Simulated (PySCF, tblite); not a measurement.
**C₆H₇BrOSSi: geometry, infrared bands and NMR shifts**

Aim: predict the infrared bands and NMR shifts of C₆H₇BrOSSi (`Cc1cc(C(=O)Br)sc1[SiH3]`).

Programs: tblite 0.8.0 and PySCF 2.14.0, with density-fitted response routines of our own. Each step states its level of theory. These are calculated values for one molecule in the gas phase, unless marked as measured. Atoms count from 0, in the outputs and in this text.

**1. Starting geometry**

17 atoms, charge 0, multiplicity 1; geometry from: force field or distance geometry start.

Bonds of the start (Å): C0–C1 1.52, C1–C2 1.37, C2–C3 1.36, C3–C4 1.45, C4–O5 1.26, C4–Br6 1.90, C3–S7 1.85, S7–C8 1.74, C8–Si9 1.85, C8–C1 1.34, C0–H10 1.12, C0–H11 1.12, C0–H12 1.10, C2–H13 1.11, Si9–H14 1.49, Si9–H15 1.49, Si9–H16 1.45.

**2. Geometry optimisation with GFN2-xTB**

What the job is given:

```
{"job": {"kind": "relax", "xc": "GFN2-xTB", "basis": "xTB"}, "charge": 0, "multiplicity": 1}
C     -0.808000    -1.854400     0.155900
C     -0.103600    -0.511200     0.040700
C      1.262000    -0.433700     0.065800
C      1.786500     0.813000    -0.046400
C      3.196500     1.171300    -0.042200
O      3.502700     2.390800    -0.154200
Br     4.511300    -0.198600     0.085600
S      0.337200     1.965200    -0.155400
C     -0.777900     0.639100    -0.059300
Si    -2.608400     0.873900    -0.102600
H     -0.190400    -2.632500    -0.352900
H     -0.938200    -2.112700     1.236400
H     -1.764700    -1.764400    -0.372500
H      1.900200    -1.333400     0.147800
H     -2.888800     1.570800    -1.389600
H     -3.080700     1.800800     0.969100
H     -3.342900    -0.372000    -0.036400
```

Command:

```console
$ OMP_NUM_THREADS=1 python probes_run.py task.json out
```

One launch serves the whole session: the jobs run in the order shown.

Log:

```text
step      E/eV     max force
  0    -802.86281    5.265
  1    -803.22345    5.118
  2    -803.43196    1.616
  3    -803.50279    0.979
  4    -803.53332    0.390
  5    -803.55053    0.367
  6    -803.56808    0.459
  7    -803.58051    0.381
  8    -803.59039    0.194
  9    -803.59646    0.208
 10    -803.60060    0.188
 11    -803.60445    0.178
 12    -803.60895    0.169
 13    -803.61395    0.183
 14    -803.61877    0.201
 15    -803.62272    0.179
 16    -803.62611    0.157
 17    -803.62947    0.172
 18    -803.63270    0.171
 19    -803.63540    0.146
 20    -803.63743    0.155
 21    -803.63907    0.112
 22    -803.64062    0.100
 23    -803.64206    0.103
 24    -803.64319    0.086
 25    -803.64392    0.066
 26    -803.64437    0.051
 27    -803.64477    0.060
 28    -803.64529    0.061
 29    -803.64588    0.061
 30    -803.64632    0.053
 31    -803.64651    0.031
 32    -803.64657    0.016
 33    -803.64661    0.014
 34    -803.64666    0.016
 35    -803.64669    0.013
 36    -803.64671    0.010
```

The steps of the relaxation: (not every step is listed)

| step | energy from step 0 (eV) | largest force (eV/Å) |
| --- | --- | --- |
| 0 | 0.0000 | 5.2647 |
| 1 | -0.3606 | 5.1180 |
| 2 | -0.5692 | 1.6162 |
| 3 | -0.6400 | 0.9794 |
| 4 | -0.6705 | 0.3900 |
| 5 | -0.6877 | 0.3673 |
| 6 | -0.7053 | 0.4591 |
| 7 | -0.7177 | 0.3813 |
| 8 | -0.7276 | 0.1941 |
| 10 | -0.7378 | 0.1882 |
| 12 | -0.7461 | 0.1688 |
| 14 | -0.7560 | 0.2008 |
| 16 | -0.7633 | 0.1573 |
| 18 | -0.7699 | 0.1712 |
| 20 | -0.7746 | 0.1552 |
| 22 | -0.7778 | 0.1000 |
| 24 | -0.7804 | 0.0861 |
| 26 | -0.7816 | 0.0507 |
| 28 | -0.7825 | 0.0606 |
| 30 | -0.7835 | 0.0533 |
| 31 | -0.7837 | 0.0306 |
| 32 | -0.7838 | 0.0161 |
| 33 | -0.7838 | 0.0144 |
| 34 | -0.7839 | 0.0155 |
| 35 | -0.7839 | 0.0128 |
| 36 | -0.7839 | 0.0097 |

Close pairs (by a distance rule), those that changed most:

| bond | before (Å) | after (Å) | change (Å) |
| --- | --- | --- | --- |
| C3–S7 | 1.855 | 1.743 | -0.112 |
| C4–Br6 | 1.903 | 1.997 | +0.094 |
| C4–O5 | 1.262 | 1.187 | -0.076 |
| C1–C8 | 1.337 | 1.380 | +0.043 |
| C8–Si9 | 1.846 | 1.888 | +0.042 |
| C1–C2 | 1.368 | 1.403 | +0.035 |
| Si9–H15 | 1.494 | 1.462 | -0.032 |
| C3–C4 | 1.455 | 1.424 | -0.031 |

The final coordinates are the input of the step that follows.

**3. Infrared spectrum with GFN2-xTB**

What the job is given:

```
{"job": {"kind": "ir", "xc": "GFN2-xTB", "basis": "xTB"}, "charge": 0, "multiplicity": 1}
C     -0.796871    -1.962720     0.148382
C     -0.112599    -0.640136     0.041962
C      1.284848    -0.520195     0.064693
C      1.722540     0.782193    -0.030005
C      3.035309     1.333600    -0.055003
O      3.390997     2.462310    -0.142875
Br     4.447222    -0.072494     0.076892
S      0.372681     1.878161    -0.145300
C     -0.753851     0.576709    -0.067253
Si    -2.586384     1.024394    -0.137553
H     -0.168648    -2.740943    -0.278568
H     -0.973664    -2.207365     1.195795
H     -1.752014    -1.952785    -0.367654
H      1.950474    -1.361179     0.145955
H     -2.829543     1.689179    -1.417008
H     -2.860391     1.921961     0.983043
H     -3.377103    -0.198660    -0.025413
```

Log:

```text
mode    cm-1     km/mol
  1     -79.2      0.39
  2     -15.2      1.39
  3      36.5      0.17
  4      80.4      0.13
  5      98.9      0.39
  6     155.8      1.43
  7     165.4      0.72
  8     218.9      4.63
  9     267.2      1.70
 10     313.0      7.07
 11     318.6      0.19
 12     389.4      7.29
 13     412.1      3.90
 14     507.4      9.28
 15     534.8     34.90
 16     551.3     36.39
 17     583.3     39.11
 18     591.7     12.07
 19     604.8     23.27
 20     680.6    224.85
 21     741.4     13.79
 22     762.1    143.59
 23     767.2    165.74
 24     790.4    553.02
 25     828.2      2.47
 26     939.4    101.17
 27    1008.2     62.93
 28    1032.1     10.27
 29    1069.4     15.34
 30    1120.7    210.22
 31    1171.6      0.71
 32    1392.5      0.99
 33    1403.5      9.02
 34    1433.3    121.03
 35    1473.6     20.75
 36    1475.4     13.41
 37    1535.4     69.25
 38    1812.2    515.94
 39    2281.6    233.46
 40    2286.5    219.47
 41    2291.9    269.74
 42    3003.9     12.89
 43    3042.2     10.19
 44    3060.4     13.38
 45    3132.8      9.36
```

Which atoms move in the most intense modes:

| cm⁻¹ | km/mol | atoms |
| --- | --- | --- |
| 681 | 224.8 | C4 50 %, C2 18 %, C3 13 % |
| 767 | 165.7 | H15 54 %, H14 35 % |
| 790 | 553.0 | H16 39 %, H15 30 %, H14 22 % |
| 1121 | 210.2 | C3 46 %, C4 19 %, C2 16 % |
| 1812 | 515.9 | C4 61 %, O5 37 % |
| 2282 | 233.5 | H14 96 % |
| 2286 | 219.5 | H15 97 % |
| 2292 | 269.7 | H16 96 % |

**4. Shielding tensors: PBE0/pcSseg-1**

Settings changed since step 3:

```diff
@@ -1,2 +1,2 @@
-{"job": {"kind": "ir", "xc": "GFN2-xTB", "basis": "xTB"}, "charge": 0, "multiplicity": 1}
+{"job": {"kind": "nmr", "xc": "PBE0", "basis": "pcSseg-1"}, "charge": 0, "multiplicity": 1}
 C     -0.796871    -1.962720     0.148382
```

Level: GIAO PBE0/pcSseg-1 NMR shielding, non-relativistic, gas phase.

Log:

```text
coarse grid: 73624 points
cycle   1  E = -3568.5169603707  dE =  4.877e-01  |g| = 1.054e+00  |ddm| = 4.506e+00
cycle   2  E = -3567.8982383463  dE =  6.187e-01  |g| = 1.987e+00  |ddm| = 2.467e+00
cycle   3  E = -3568.6299561969  dE = -7.317e-01  |g| = 3.916e-01  |ddm| = 2.153e+00
cycle   4  E = -3568.6533557780  dE = -2.340e-02  |g| = 1.772e-01  |ddm| = 5.718e-01
cycle   5  E = -3568.6607998810  dE = -7.444e-03  |g| = 6.892e-02  |ddm| = 2.892e-01
cycle   6  E = -3568.6619787111  dE = -1.179e-03  |g| = 2.001e-02  |ddm| = 9.336e-02
cycle   7  E = -3568.6620701180  dE = -9.141e-05  |g| = 6.512e-03  |ddm| = 2.422e-02
cycle   8  E = -3568.6620796521  dE = -9.534e-06  |g| = 2.637e-03  |ddm| = 9.502e-03
final grid: 152808 points
cycle   9  E = -3568.6620992643  dE =  5.228e-06  |g| = 5.173e-03  |ddm| = 9.301e-03
cycle  10  E = -3568.6620747517  dE =  2.451e-05  |g| = 1.088e-02  |ddm| = 1.808e-02
cycle  11  E = -3568.6621062667  dE = -3.152e-05  |g| = 7.780e-04  |ddm| = 1.245e-02
cycle  12  E = -3568.6621064163  dE = -1.496e-07  |g| = 1.271e-04  |ddm| = 8.421e-04
cycle  13  E = -3568.6621064209  dE = -4.554e-09  |g| = 1.807e-05  |ddm| = 1.729e-04
cycle  14  E = -3568.6621064209  dE = -7.367e-11  |g| = 1.505e-05  |ddm| = 3.958e-05
converged SCF energy = -3568.6621064209

GIAO shielding tensors (ppm)
atom      isotropic    diamagn.    paramagn.     s11        s22        s33       span
  0 C      168.219     244.877     -76.658    156.784    160.244    187.630     30.846
  1 C       35.467     258.516    -223.049    -40.127      7.415    139.113    179.239
  2 C       34.999     250.072    -215.072    -32.111      9.788    127.321    159.433
  3 C       37.136     268.674    -231.539    -16.313     27.462    100.258    116.571
  4 C       14.565     239.422    -224.856    -74.177     37.682     80.191    154.368
  5 O     -238.154     393.346    -631.500   -625.187   -283.123    193.848    819.036
  6 Br    1632.269    3123.424   -1491.155    811.033   1212.543   2873.231   2062.198
  7 S      204.235    1059.091    -854.856     25.746    232.065    354.893    329.147
  8 C       34.870     263.212    -228.342    -40.942      3.840    141.712    182.654
  9 Si     434.855     880.845    -445.990    420.156    422.837    461.572     41.416
 10 H       29.104      28.708       0.396     23.561     28.812     34.941     11.380
 11 H       29.172      28.211       0.960     25.878     26.069     35.567      9.689
 12 H       29.110      29.943      -0.833     23.265     29.773     34.292     11.028
 13 H       23.493      32.293      -8.800     18.813     22.017     29.648     10.835
 14 H       27.094      28.452      -1.359     23.119     25.580     32.582      9.463
 15 H       27.109      28.443      -1.334     23.079     25.687     32.563      9.483
 16 H       27.022      29.071      -2.049     22.564     27.156     31.345      8.781
```

It took 88 s on 1 thread of Intel Xeon Platinum 8488C, shared host; peak memory 1.1 GiB.

Shifts follow as δ = σ(reference) − σ, with reference shieldings (ppm) from runs at the same level and on the same kind of geometry: 1H TMS 31.72, 13C TMS 186.9, 29Si TMS 349.2, 17O H2O 336.1, 33S CS2 504, 79Br HBr 2622. The references are single molecules in the gas phase, so shifts against H2O, NH3 or PH3 are not on the usual liquid scales. Atoms listed in one row are averaged.

| atoms | environment | σ (ppm) | δ (ppm) | δ scaled to CDCl3 |
| --- | --- | --- | --- | --- |
| C4 | carbonyl carbon | 14.6 | 172.4 | 151.5 |
| C8 | substituted aromatic carbon next to the ring sulfur | 34.9 | 152.1 | 142.1 |
| C2 | aromatic CH | 35.0 | 151.9 | 146.4 |
| C1 | substituted aromatic carbon | 35.5 | 151.5 | 145.9 |
| C3 | substituted aromatic carbon next to the ring sulfur | 37.1 | 149.8 | 139.9 |
| C0 | methyl carbon on an aromatic ring | 168.2 | 18.7 | 16.3 |
| H13 | hydrogen on an aromatic CH | 23.49 | 8.22 | 7.86 |
| H14, H15, H16 | hydrogen on a silicon bonded to C | 27.07 | 4.64 | – |
| H10, H11, H12 | hydrogen on a methyl carbon on an aromatic ring | 29.13 | 2.59 | 2.55 |
| O5 | carbonyl oxygen | -238.2 | 574.2 | – |
| Br6 | bromine bonded to C | 1632 | 990 | – |
| S7 | aromatic ring sulfur | 204 | 299 | – |
| Si9 | silicon bonded to C, 3 H | 434.9 | -85.7 | – |

The scaled column applies a straight-line fit of computed shieldings to shifts measured in CDCl3, with any fitted terms for Cl, Br or S neighbours (root-mean-square error 0.16 ppm for H, 1.9 ppm for C).

The run also stored atomic charges by several schemes (e):

| atoms | Mulliken | IAO | Hirshfeld | ESP fit |
| --- | --- | --- | --- | --- |
| C0 | -0.11 | -0.43 | -0.11 | -0.57 |
| C1 | -0.25 | 0.00 | 0.00 | 0.56 |
| C2 | 0.15 | -0.14 | -0.05 | -0.55 |
| C3 | -0.43 | -0.21 | -0.05 | 0.10 |
| C4 | 0.41 | 0.33 | 0.15 | 0.30 |
| O5 | -0.29 | -0.34 | -0.20 | -0.31 |
| Br6 | -0.22 | -0.12 | -0.08 | -0.14 |
| S7 | 0.40 | 0.38 | 0.14 | 0.11 |
| C8 | -0.54 | -0.42 | -0.11 | -0.46 |
| Si9 | 0.60 | 0.61 | 0.32 | 0.42 |

Mayer bond orders: C0–C1 1.08, C1–C2 1.31, C2–C3 1.42, C3–C4 0.96, C4–O5 2.04, C4–Br6 0.96, C3–S7 1.15, S7–C8 1.20, C8–Si9 0.83, C8–C1 1.50.

Ring of atoms C1, C2, C3, S7, C8: NICS(0) -10.4, NICS(1) -10.5, NICS(1)zz -22.1 ppm.

**5. Outcome**

| quantity | value |
| --- | --- |
| strongest single infrared mode (GFN2-xTB) | 790 cm⁻¹, 553 km/mol |
| zero-point energy (GFN2-xTB) | 66.3 kcal/mol |
| 13C shifts against TMS (PBE0/pcSseg-1) | 172.4, 152.1, 151.9, 151.5, 149.8, 18.7 ppm |
| 1H shifts against TMS (PBE0/pcSseg-1) | 8.22, 4.64, 2.59 ppm |
| 17O shifts against H2O (PBE0/pcSseg-1) | 574.2 ppm |
| 79Br shifts against HBr (PBE0/pcSseg-1) | 990 ppm |
| 33S shifts against CS2 (PBE0/pcSseg-1) | 299 ppm |
| 29Si shifts against TMS (PBE0/pcSseg-1) | -85.7 ppm |

**Reading.** Relaxing lowered the energy by 0.784 eV in 36 steps; the bonded pair that moved most is C3–S7, from 1.855 to 1.743 Å. The lowest mode is imaginary (79i cm⁻¹), so the xTB geometry is not a minimum. The strongest single mode, at 790 cm⁻¹, is spread over several atoms, H16, H15, H14 among them. GFN2-xTB is a fitted tight-binding method: band positions and strengths are rough. Its intensities can rank the bands wrongly. C4 stands next to heavy halogen, whose spin-orbit shielding this run leaves out, so the computed shift lies too far downfield, most of all for carbon beside Br or I. At PBE0/pcSseg-1: The widest tensor belongs to Br6: span 2062 ppm, with a paramagnetic part of -1491 ppm. NICS(1)zz of -22 ppm above the planar ring from C1 marks a diatropic (aromatic) ring current. Spin-orbit coupling is left out, which matters for shieldings and couplings at and beside the heavy atoms.
